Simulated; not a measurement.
# Sn2Se3: a trial structure relaxed, part 2 of 4

Where does Sn2Se3 go from the start given, corundum type (R-3c, No. 167)?

DFT PBE, scalar-relativistic, plane waves, PAW. Earlier steps stand in the parts before.

## 3. Rough relaxation on the coarse mesh

input.yaml

```yaml
crystal:
  lattice:
    - [3.473857669, 2.0056326603, 6.322942629]
    - [-3.473857669, 2.0056326603, 6.322942629]
    - [0.0, -4.0112653208, 6.322942629]
  atoms:
    - { symbol: Sn, position: [0.85218, 0.85218, 0.85218] }
    - { symbol: Sn, position: [0.64782, 0.64782, 0.64782] }
    - { symbol: Sn, position: [0.14782, 0.14782, 0.14782] }
    - { symbol: Sn, position: [0.35218, 0.35218, 0.35218] }
    - { symbol: Se, position: [0.05625, 0.44375, 0.75] }
    - { symbol: Se, position: [0.75, 0.05625, 0.44375] }
    - { symbol: Se, position: [0.44375, 0.75, 0.05625] }
    - { symbol: Se, position: [0.94375, 0.55625, 0.25] }
    - { symbol: Se, position: [0.25, 0.94375, 0.55625] }
    - { symbol: Se, position: [0.55625, 0.25, 0.94375] }
basis:
  ecutwfc: 420
kpoints:
  mp_grid: { grid: [3, 3, 3] }
hamiltonian:
  xc: pbe
scf:
  occupations: { method: gaussian, width: 0.1 }
  lower_state_search: "off"
output:
  forces: true
  stress: true
  eigenvalues: true
relax:
  adjacent_minimum: "off"
  f_tol: 0.04
  max_steps: 70
  cell: { stress_tol: 0.4 }
```

Run with:

```
> dft run input.yaml --threads 1 --pin off --max-ram 2560MiB --backend cpu --events-out ev --progress --plain --runs-dir out
```

What it wrote:

```text
Warning: RAYON_NUM_THREADS=1 ignored (pool sized by the plan → 1); use --threads N
Engine: dft, x86_64-unknown-linux-gnu
Pseudopotentials: kind: paw
Pseudopotential: Sn, paw, valence charge 14, recommended cutoff 420 eV (normal), Sn.paw
Pseudopotential: Se, paw, valence charge 16, recommended cutoff 420 eV (normal), Se.paw
Functional definition: PBE
  parameter kappa = 0.804
  parameter beta = 0.06672455060314922
  exchange = pbe_x(kappa = kappa, mu = beta*pi^2/3)
  correlation = pbe_c(beta = beta)
Crystal: 10 atoms, lattice volume = 264.322 Å³
Basis set: ecut = 420 eV, 5169 PW (Γ), exchange–correlation on 108×108×108 points (8 copies of the dense FFT grid, shifted against one another)
Bands: 92, of which v1, the nominal top of the filled ones, is band 76 counted from 1 (75 counted from 0)
Symmetry: 12 space group operations
Space group: R-3c (ITA 167), of the structure as read, at distance tolerance 6.4e-5 Å
k-points: 6 of 27
Non-local potential: Sn, projectors of the file, l = 0: 2, l = 1: 2, l = 2: 2, l = 3: 2
Non-local potential: Se, projectors of the file, l = 0: 2, l = 1: 2, l = 2: 3, l = 3: 1
PAW form: soft (Blöchl's): semilocal exchange-correlation on the pseudo side does not see the compensation charge
PAW one-centre angular grid: Sn, 590 points (default); XC on 64 Gauss nodes
PAW one-centre angular grid: Se, 590 points (default); XC on 64 Gauss nodes
Initial density: superposition of atomic densities (neutral atoms: chi_scale 0, normalization atom), corrected by the library's trained network
Initial wavefunctions: pseudopotential atomic-orbital guess
Functional: x = pbe(κ = 0.804, μ = 0.2195149727645171), c = pbe(β = 0.06672455060314922)
SCF iter   1: F=—  HF=-56913.832412 eV  |F-HF|=—  |Δ(HF+E_count)|=         —  Δρ=2.45e-3  dr2=1.57e-2  ethr=1.77e-3  ⟨swp⟩=6.2  Hψ=2055  notcnv=0  defer=11
preconditioner: auto → LDOS  [metal: Δε(μ)=0.103 eV  Ē_g=16.532 eV  σ=0.100 eV  W_gap=0.45  n_scr=64 (ndim 8)  ℏωp=21.9 eV  f_vac=0.076  D(μ)=7.50/eV (n_scr^D=58)  β→1.0]
SCF iter   2: F=—  HF=-56913.828328 eV  |F-HF|=—  |Δ(HF+E_count)|=   4.08e-3  Δρ=1.07e-3  dr2=1.87e-3  ethr=1.03e-5  ⟨swp⟩=2.0  Hψ=913  notcnv=0  defer=12
SCF iter   3: F=—  HF=-56913.827998 eV  |F-HF|=—  |Δ(HF+E_count)|=   3.30e-4  Δρ=1.93e-4  dr2=1.49e-4  ethr=1.23e-6  ⟨swp⟩=2.0  Hψ=957  notcnv=0  defer=12
SCF iter   4: F=—  HF=-56913.827975 eV  |F-HF|=—  |Δ(HF+E_count)|=   2.27e-5  Δρ=9.14e-5  dr2=2.25e-5  ethr=9.83e-8  ⟨swp⟩=3.2  Hψ=959  notcnv=0  defer=12
SCF iter   5: F=—  HF=-56913.827919 eV  |F-HF|=—  |Δ(HF+E_count)|=   5.59e-5  Δρ=2.29e-5  dr2=1.99e-6  ethr=1.48e-8  ⟨swp⟩=2.0  Hψ=950  notcnv=0  defer=12
SCF iter   6: F=—  HF=-56913.827919 eV  |F-HF|=—  |Δ(HF+E_count)|=   5.65e-7  Δρ=9.29e-6  dr2=4.50e-7  ethr=1.31e-9  ⟨swp⟩=2.0  Hψ=958  notcnv=0  defer=12
SCF iter   7: F=-56913.827918 eV  HF=-56913.827918 eV  |F-HF|=3.72e-9  |Δ(HF+E_count)|=   1.31e-7  Δρ=2.72e-6  dr2=2.12e-8  ethr=6.58e-11  ⟨swp⟩=9.0  Hψ=2701  notcnv=0
SCF 1 converged in 7 iterations: F = -56913.827918 eV  dr2 = 2.12e-8
relax step   1: F+E_penalty+E_count = -56913.82791838 eV  Δ(F+E_penalty+E_count) = +0.000e0 eV  max|allowed force component| = 2.588e-1 eV/Å  Δτ_max = 0.0000 Å  P = +5.401 GPa  Ω = 264.322 Å³  (7 SCF iters, dr2 threshold 1.00e-7 eV, accepted)
Crystal: 10 atoms, lattice volume = 302.227 Å³
Basis set: ecut = 420 eV, 5867 PW (Γ), exchange–correlation on 108×108×108 points (8 copies of the dense FFT grid, shifted against one another)
Initial density: handed on by an earlier stage of this run
Initial wavefunctions: those handed on with the density
iter 1 solved again at ethr=8.62e-5 eV; its pass at ethr=3.10e-3 eV (dr2=1.31e-1 eV) is discarded
SCF iter   1: F=—  HF=-56914.141653 eV  |F-HF|=—  |Δ(HF+E_count)|=         —  Δρ=5.79e-3  dr2=1.26e-1  ethr=8.62e-5  ⟨swp⟩=2.2  Hψ=3009  notcnv=0
preconditioner: auto → LDOS  [metal: Δε(μ)=0.099 eV  Ē_g=15.940 eV  σ=0.100 eV  W_gap=0.48  n_scr=70 (ndim 8)  ℏωp=20.5 eV  f_vac=0.122  D(μ)=8.38/eV (n_scr^D=58)  β→1.0]
SCF iter   2: F=—  HF=-56914.139132 eV  |F-HF|=—  |Δ(HF+E_count)|=   2.52e-3  Δρ=4.23e-3  dr2=9.35e-2  ethr=8.29e-5  ⟨swp⟩=4.0  Hψ=1465  notcnv=0
SCF iter   3: F=—  HF=-56914.111777 eV  |F-HF|=—  |Δ(HF+E_count)|=   2.74e-2  Δρ=1.12e-3  dr2=6.38e-3  ethr=6.15e-5  ⟨swp⟩=2.2  Hψ=920  notcnv=0
SCF iter   4: F=—  HF=-56914.110313 eV  |F-HF|=—  |Δ(HF+E_count)|=   1.46e-3  Δρ=2.97e-4  dr2=4.73e-4  ethr=4.20e-6  ⟨swp⟩=2.0  Hψ=826  notcnv=0
SCF iter   5: F=—  HF=-56914.110200 eV  |F-HF|=—  |Δ(HF+E_count)|=   1.13e-4  Δρ=1.18e-4  dr2=3.51e-5  ethr=3.11e-7  ⟨swp⟩=2.0  Hψ=845  notcnv=0
SCF iter   6: F=—  HF=-56914.110189 eV  |F-HF|=—  |Δ(HF+E_count)|=   1.16e-5  Δρ=1.54e-5  dr2=5.92e-7  ethr=6.58e-10  ⟨swp⟩=6.7  Hψ=3418  notcnv=0
SCF iter   7: F=-56914.110188 eV  HF=-56914.110188 eV  |F-HF|=1.51e-7  |Δ(HF+E_count)|=   3.28e-7  Δρ=7.79e-6  dr2=2.75e-7  ethr=3.89e-10  ⟨swp⟩=5.2  Hψ=2362  notcnv=0
SCF 2 converged in 7 iterations: F = -56914.110188 eV  dr2 = 2.75e-7
relax step   2: F+E_penalty+E_count = -56914.11018806 eV  Δ(F+E_penalty+E_count) = -2.823e-1 eV  max|allowed force component| = 2.432e-1 eV/Å  Δτ_max = 0.0690 Å  P = -2.190 GPa  Ω = 302.227 Å³  energy of the carried Pulay correction = -7.015e-3 eV  (7 SCF iters, dr2 threshold 1.00e-6 eV, accepted)
Crystal: 10 atoms, lattice volume = 290.855 Å³
Basis set: ecut = 420 eV, 5643 PW (Γ), exchange–correlation on 108×108×108 points (8 copies of the dense FFT grid, shifted against one another)
iter 1 solved again at ethr=9.41e-6 eV; its pass at ethr=3.10e-3 eV (dr2=1.43e-2 eV) is discarded
SCF iter   1: F=—  HF=-56914.241635 eV  |F-HF|=—  |Δ(HF+E_count)|=         —  Δρ=2.15e-3  dr2=1.38e-2  ethr=9.41e-6  ⟨swp⟩=2.0  Hψ=2809  notcnv=0
preconditioner: auto → LDOS  [metal: Δε(μ)=0.065 eV  Ē_g=16.173 eV  σ=0.100 eV  W_gap=0.34  n_scr=64 (ndim 8)  ℏωp=20.9 eV  f_vac=0.098  D(μ)=8.90/eV (n_scr^D=58)  β→1.0]
SCF iter   2: F=—  HF=-56914.239814 eV  |F-HF|=—  |Δ(HF+E_count)|=   1.82e-3  Δρ=1.22e-3  dr2=7.40e-3  ethr=9.10e-6  ⟨swp⟩=2.0  Hψ=1097  notcnv=0
SCF iter   3: F=—  HF=-56914.237845 eV  |F-HF|=—  |Δ(HF+E_count)|=   1.97e-3  Δρ=3.88e-4  dr2=7.53e-4  ethr=4.87e-6  ⟨swp⟩=2.0  Hψ=830  notcnv=0
SCF iter   4: F=—  HF=-56914.237606 eV  |F-HF|=—  |Δ(HF+E_count)|=   2.39e-4  Δρ=1.27e-4  dr2=7.74e-5  ethr=4.96e-7  ⟨swp⟩=2.0  Hψ=829  notcnv=0
SCF iter   5: F=—  HF=-56914.237591 eV  |F-HF|=—  |Δ(HF+E_count)|=   1.51e-5  Δρ=6.13e-5  dr2=1.28e-5  ethr=5.09e-8  ⟨swp⟩=2.0  Hψ=1008  notcnv=0
SCF iter   6: F=-56914.237586 eV  HF=-56914.237586 eV  |F-HF|=3.73e-9  |Δ(HF+E_count)|=   5.42e-6  Δρ=8.94e-6  dr2=1.69e-7  ethr=6.58e-10  ⟨swp⟩=5.0  Hψ=2993  notcnv=0
SCF 3 converged in 6 iterations: F = -56914.237586 eV  dr2 = 1.69e-7
relax step   3: F+E_penalty+E_count = -56914.23758572 eV  Δ(F+E_penalty+E_count) = -1.274e-1 eV  max|allowed force component| = 1.652e-1 eV/Å  Δτ_max = 0.0389 Å  P = -0.419 GPa  Ω = 290.855 Å³  energy of the carried Pulay correction = -5.010e-3 eV  (6 SCF iters, dr2 threshold 1.00e-6 eV, accepted)
[... 11 lines left out ...]
relax step   4: F+E_penalty+E_count = -56914.25392536 eV  Δ(F+E_penalty+E_count) = -1.634e-2 eV  max|allowed force component| = 1.096e-1 eV/Å  Δτ_max = 0.0224 Å  P = +0.154 GPa  Ω = 287.495 Å³  energy of the carried Pulay correction = -4.402e-3 eV  (6 SCF iters, dr2 threshold 1.00e-6 eV, accepted)
[... 11 lines left out ...]
relax step   5: F+E_penalty+E_count = -56914.26202527 eV  Δ(F+E_penalty+E_count) = -8.100e-3 eV  max|allowed force component| = 3.962e-2 eV/Å  Δτ_max = 0.0288 Å  P = +0.225 GPa  Ω = 287.178 Å³  energy of the carried Pulay correction = -4.345e-3 eV  (6 SCF iters, dr2 threshold 7.50e-7 eV, accepted)
Initial wavefunctions: pseudopotential atomic-orbital guess (no wavefunctions were taken with the density)
iter 1 solved again at ethr=2.08e-7 eV; its pass at ethr=3.10e-3 eV (dr2=3.17e-4 eV) is discarded
SCF iter   1: F=—  HF=-56914.226424 eV  |F-HF|=—  |Δ(HF+E_count)|=         —  Δρ=7.86e-4  dr2=5.43e-5  ethr=2.08e-7  ⟨swp⟩=3.0  Hψ=3382  notcnv=0
preconditioner: auto → LDOS  [metal: Δε(μ)=0.064 eV  Ē_g=16.206 eV  σ=0.100 eV  W_gap=0.33  n_scr=64 (ndim 8)  ℏωp=21.0 eV  f_vac=0.101  D(μ)=8.88/eV (n_scr^D=58)  β→1.0]
SCF iter   2: F=—  HF=-56914.265963 eV  |F-HF|=—  |Δ(HF+E_count)|=   3.95e-2  Δρ=4.70e-5  dr2=1.19e-5  ethr=3.57e-8  ⟨swp⟩=3.2  Hψ=870  notcnv=0
SCF iter   3: F=—  HF=-56914.265895 eV  |F-HF|=—  |Δ(HF+E_count)|=   6.82e-5  Δρ=2.31e-5  dr2=1.66e-6  ethr=7.83e-9  ⟨swp⟩=2.0  Hψ=830  notcnv=0
SCF iter   4: F=—  HF=-56914.265904 eV  |F-HF|=—  |Δ(HF+E_count)|=   8.53e-6  Δρ=1.21e-5  dr2=7.95e-7  ethr=1.09e-9  ⟨swp⟩=2.8  Hψ=1026  notcnv=0
SCF iter   5: F=—  HF=-56914.265905 eV  |F-HF|=—  |Δ(HF+E_count)|=   9.88e-7  Δρ=5.98e-6  dr2=1.34e-7  ethr=5.23e-10  ⟨swp⟩=2.0  Hψ=830  notcnv=0
SCF iter   6: F=—  HF=-56914.265905 eV  |F-HF|=—  |Δ(HF+E_count)|=   1.47e-8  Δρ=1.06e-6  dr2=6.54e-9  ethr=8.80e-11  ⟨swp⟩=2.0  Hψ=830  notcnv=0
SCF iter   7: F=-56914.265905 eV  HF=-56914.265905 eV  |F-HF|=1.16e-10  |Δ(HF+E_count)|=  1.31e-10  Δρ=2.25e-7  dr2=1.71e-10  ethr=4.21e-12  ⟨swp⟩=4.3  Hψ=1676  notcnv=0
SCF 6 converged in 7 iterations: F = -56914.265905 eV  dr2 = 1.71e-10
relax step   6: F+E_penalty+E_count = -56914.26590472 eV  Δ(F+E_penalty+E_count) = -3.879e-3 eV  max|allowed force component| = 3.960e-2 eV/Å  Δτ_max = 0.0000 Å  P = +0.218 GPa  Ω = 287.178 Å³  stress off target by 2.31e-1 GPa  SCF on the basis re-selected at this cell (its energy is not comparable with the rows above)  (7 SCF iters)
basis re-selected at this cell: Δ(F+E_penalty+E_count) = -3.879e-3 eV, ΔP = -0.007 GPa vs the last step (what re-selecting the basis moved, of the pressure what is left beyond the Pulay correction that the steps carried, after the strain that the cell walked since its last selection, with what the two solves' SCF thresholds leave and, on support functions, any second-order correction that the steps lacked; it is no measure of the basis error at this ecutwfc). This SCF's stress stands 2.31e-1 GPa from its target on what of the cell is left free (relax.cell.stress_tol is 4.00e-1 GPa) and its largest allowed force component is 3.96e-2 eV/Å (relax.f_tol is 4.00e-2 eV/Å): within both
SCF converged after 7 iterations
Free energy (F): -56914.265905 eV
Harris-Foulkes:  -56914.265905 eV  (|F-HF|=1.16e-10)
Internal energy: -56914.221532 eV  (E = F + TS)
E sigma→0 (E₀):  -56914.243719 eV
Entropy (-TS):   -0.044372 eV (-4.437 meV/atom)
Fermi energy:    7.593022 eV
--- Per-component energies (eV) ---
  E_band       = -2838.621916
  E_kinetic    = 1450.503083
  E_local      = -19596.271380  (includes V_loc(G=0)·N_el)
  E_nonlocal   = -3702.530755
  E_hartree    = 10042.559044
  E_xc         = -2152.915171
  E_vxc        = -969.271402  (∫ρ·V_xc dr)
  E_paw        = -28012.403097  (= ΣΔE_a)
  E_vpaw       = -106.166417  (= ΣTr[D̂ρ^β])
  E_aug_tail   = -0.003491  (compensation charges beyond the density's cutoff)
  E_ewald      = -14943.159766
  E_smearing   = -0.044372  (= −TS)
  E_closure    = -0.000000  (closes the sum)
  Σ components = -56914.265905   (vs F -56914.265905, Δ=0.00e0)
--- Forces (eV/Å), atoms counted from 1 ---
  atom   1  Sn     0.00000000     0.00000000    -0.03960169
  atom   2  Sn     0.00000000    -0.00000000     0.03960169
  atom   3  Sn    -0.00000000    -0.00000000     0.03960169
  atom   4  Sn    -0.00000000     0.00000000    -0.03960169
  atom   5  Se    -0.00981948     0.00000000     0.00000000
  atom   6  Se     0.00490974    -0.00850392    -0.00000000
  atom   7  Se     0.00490974     0.00850392     0.00000000
  atom   8  Se     0.00981948    -0.00000000     0.00000000
  atom   9  Se    -0.00490974     0.00850392     0.00000000
  atom  10  Se    -0.00490974    -0.00850392    -0.00000000
  max |Σ_I F_I| component: 5.78e-18 eV/Å
--- Stress (GPa, compression-positive) ---
        0.211443      -0.000000       0.000000
        0.000000       0.211443      -0.000000
       -0.000000      -0.000000       0.230702
  P = ⅓ Tr σ = 0.2179 GPa (2.179 kbar)
--- Band table (eV; the first three rows and the last of 6) ---
  k-point 0: bands = ["-39.8791", "-39.8791", "-39.8791", "-39.8790", "-39.8789", "-39.8789", "-39.8776", "-39.8776", "-39.8776", "-39.8776", "-39.8776", "-39.8775", "-39.8062", "-39.8062", "-39.8061", "-39.8061", "-39.8061", "-39.8061", "-39.7790", "-39.7790", "-39.7789", "-39.7789", "-39.7789", "-39.7789", "-39.7628", "-39.7628", "-39.7627", "-39.7627", "-39.7627", "-39.7627", "-14.0113", "-14.0113", "-13.9967", "-13.9967", "-13.9937", "-13.9937", "-13.9909", "-13.9909", "-13.9897", "-13.9846", "-13.9726", "-13.9726", "-13.9694", "-13.9694", "-13.9691", "-13.9691", "-13.9666", "-13.9657", "-13.9657", "-13.9587", "-6.1698", "-5.0330", "-4.8866", "-4.8866", "-4.6438", "-4.6438", "-0.6383", "-0.3241", "0.7829", "2.6609", "2.6609", "2.7278", "3.8100", "3.9261", "3.9261", "4.3783", "5.4297", "5.4297", "5.5553", "5.9556", "5.9556", "6.3197", "6.3197", "6.4860", "6.4860", "7.6862", "7.8993", "9.4238", "9.4974", "9.4974", "10.1323", "10.1451", "10.1451", "11.6040", "12.2669", "12.2669", "12.3416", "12.7753", "12.8160", "14.0715", "14.1883", "14.1883"]
  k-point 1: bands = ["-39.8791", "-39.8791", "-39.8790", "-39.8790", "-39.8789", "-39.8789", "-39.8776", "-39.8776", "-39.8776", "-39.8776", "-39.8776", "-39.8775", "-39.8062", "-39.8062", "-39.8061", "-39.8061", "-39.8061", "-39.8061", "-39.7790", "-39.7790", "-39.7789", "-39.7789", "-39.7789", "-39.7789", "-39.7628", "-39.7628", "-39.7627", "-39.7627", "-39.7627", "-39.7627", "-14.0110", "-14.0093", "-14.0034", "-14.0029", "-13.9917", "-13.9910", "-13.9894", "-13.9893", "-13.9866", "-13.9849", "-13.9737", "-13.9736", "-13.9728", "-13.9727", "-13.9674", "-13.9661", "-13.9655", "-13.9649", "-13.9624", "-13.9595", "-5.8989", "-5.2719", "-4.9085", "-4.9074", "-4.7846", "-4.7054", "-0.2012", "0.0986", "0.3685", "1.6236", "3.3736", "3.4055", "3.7791", "4.0546", "4.5452", "4.6042", "4.8543", "5.2271", "5.4259", "5.4465", "5.6510", "5.8784", "6.3402", "6.5182", "7.0856", "7.5380", "7.6023", "8.1468", "9.9416", "10.0656", "10.7040", "10.7577", "10.9719", "11.0606", "11.6338", "11.7121", "12.1196", "12.1861", "12.8298", "13.3376", "13.7239", "13.9128"]
  k-point 2: bands = ["-39.8791", "-39.8791", "-39.8790", "-39.8790", "-39.8789", "-39.8789", "-39.8776", "-39.8776", "-39.8776", "-39.8776", "-39.8776", "-39.8775", "-39.8062", "-39.8062", "-39.8061", "-39.8061", "-39.8061", "-39.8061", "-39.7790", "-39.7790", "-39.7790", "-39.7789", "-39.7789", "-39.7789", "-39.7628", "-39.7628", "-39.7627", "-39.7627", "-39.7627", "-39.7627", "-14.0170", "-14.0074", "-14.0038", "-13.9948", "-13.9942", "-13.9926", "-13.9914", "-13.9875", "-13.9874", "-13.9841", "-13.9753", "-13.9738", "-13.9715", "-13.9710", "-13.9676", "-13.9669", "-13.9660", "-13.9646", "-13.9618", "-13.9595", "-5.8359", "-5.0997", "-5.0540", "-4.9536", "-4.9527", "-4.6537", "-0.1767", "0.2181", "0.6294", "1.7506", "3.0472", "3.1484", "3.8296", "3.8377", "4.0693", "4.4193", "5.1531", "5.2510", "5.4770", "5.8081", "5.9510", "5.9904", "6.1016", "6.2930", "7.2960", "7.6210", "7.9769", "8.1824", "9.5376", "9.8847", "9.9620", "10.6080", "10.8518", "11.4872", "11.5417", "12.2998", "12.4451", "12.7806", "13.1054", "13.2855", "13.4555", "13.5944"]
  k-point 5: bands = ["-39.8791", "-39.8791", "-39.8790", "-39.8789", "-39.8789", "-39.8789", "-39.8776", "-39.8776", "-39.8776", "-39.8776", "-39.8775", "-39.8775", "-39.8062", "-39.8062", "-39.8061", "-39.8061", "-39.8061", "-39.8061", "-39.7790", "-39.7790", "-39.7790", "-39.7789", "-39.7789", "-39.7789", "-39.7628", "-39.7628", "-39.7627", "-39.7627", "-39.7627", "-39.7627", "-14.0142", "-14.0122", "-14.0020", "-13.9965", "-13.9961", "-13.9911", "-13.9900", "-13.9869", "-13.9866", "-13.9855", "-13.9748", "-13.9743", "-13.9717", "-13.9706", "-13.9677", "-13.9665", "-13.9654", "-13.9648", "-13.9609", "-13.9604", "-5.5726", "-5.4701", "-5.1672", "-4.9611", "-4.7345", "-4.6931", "0.0738", "0.3691", "0.7505", "1.0218", "3.2187", "3.5696", "3.7876", "3.8934", "4.4282", "4.5029", "4.5614", "5.2291", "5.4715", "5.5320", "5.7512", "5.8324", "6.2184", "6.2374", "7.3047", "7.3993", "8.0223", "8.1452", "9.7373", "10.2649", "10.5080", "10.7551", "11.0390", "11.2784", "11.6698", "11.8904", "11.9964", "12.5065", "12.5750", "13.3098", "13.6745", "13.8075"]
--- Relaxed structure (5 steps of the walk, 5 accepted, 1 SCFs on fresh bases) ---
  F+E_penalty+E_count = -56914.26590472 eV   max|allowed force component| = 3.960e-2 eV/Å   (the final SCF, on the basis selected at the relaxed cell)
  cell:  # Å, volume = 287.1783 Å³
    - [3.5580303244016784, 2.054229765543638, 6.548497103324013]
    - [-3.5580303244016784, 2.054229765543638, 6.548497103324013]
    - [9.640571534632598e-35, -4.108459531190843, 6.548497103291524]
  atoms:
    - { symbol: Sn, position: [0.8464654035065877, 0.8464654035065877, 0.8464654035065878] }
    - { symbol: Sn, position: [0.6535345964934118, 0.6535345964934118, 0.6535345964934121] }
    - { symbol: Sn, position: [0.153534596493412, 0.153534596493412, 0.153534596493412] }
    - { symbol: Sn, position: [0.3464654035065879, 0.3464654035065879, 0.34646540350658805] }
    - { symbol: Se, position: [0.06057593962695618, 0.43942406037304366, 0.75] }
    - { symbol: Se, position: [0.7499999999999998, 0.06057593962695623, 0.43942406037304377] }
    - { symbol: Se, position: [0.4394240603730437, 0.7499999999999998, 0.060575939626956066] }
    - { symbol: Se, position: [0.9394240603730435, 0.5605759396269561, 0.25] }
    - { symbol: Se, position: [0.2499999999999999, 0.9394240603730435, 0.5605759396269563] }
    - { symbol: Se, position: [0.5605759396269561, 0.25, 0.9394240603730439] }
```

Run time: 62 s. Hardware: 1 thread of Intel Xeon Platinum 8375C at 2.90GHz (Ice Lake), shared host; peak memory 0.69 GiB.

Relaxation path:

```
step  E - E(step 1) (eV/cell)  largest force component (eV/Å)  pressure (GPa)  volume (Å³)
   1                   0.0000                          0.2588            5.40       264.32
   2                  -0.2823                          0.2432           -2.19       302.23
   3                  -0.4097                          0.1652           -0.42       290.86
   4                  -0.4260                          0.1096            0.15       287.49
   5                  -0.4341                          0.0396            0.23       287.18
   6                  -0.4380                          0.0396            0.22       287.18
```

Step 1 is the start. Step 6 repeats the geometry before it on a plane-wave basis chosen anew for that cell, so its energy need not be comparable with the rows above.

Lengths and angles in the start's conventional setting:

|  | before | after | change |
| --- | --- | --- | --- |
| a (Å) | 6.948 | 7.116 | +2.4 % |
| b (Å) | 6.948 | 7.116 | +2.4 % |
| c (Å) | 18.969 | 19.645 | +3.6 % |
| volume (Å³/atom) | 26.43 | 28.72 | +8.6 % |
| shortest distance (Å) | 2.708 | 2.818 | +4.1 % |
| space group (0.01 Å) | R-3c | R-3c | same |

The run keeps the 12 symmetry operations of the start, so it could not have lowered the symmetry.

(Continued in part 3 of 4.)
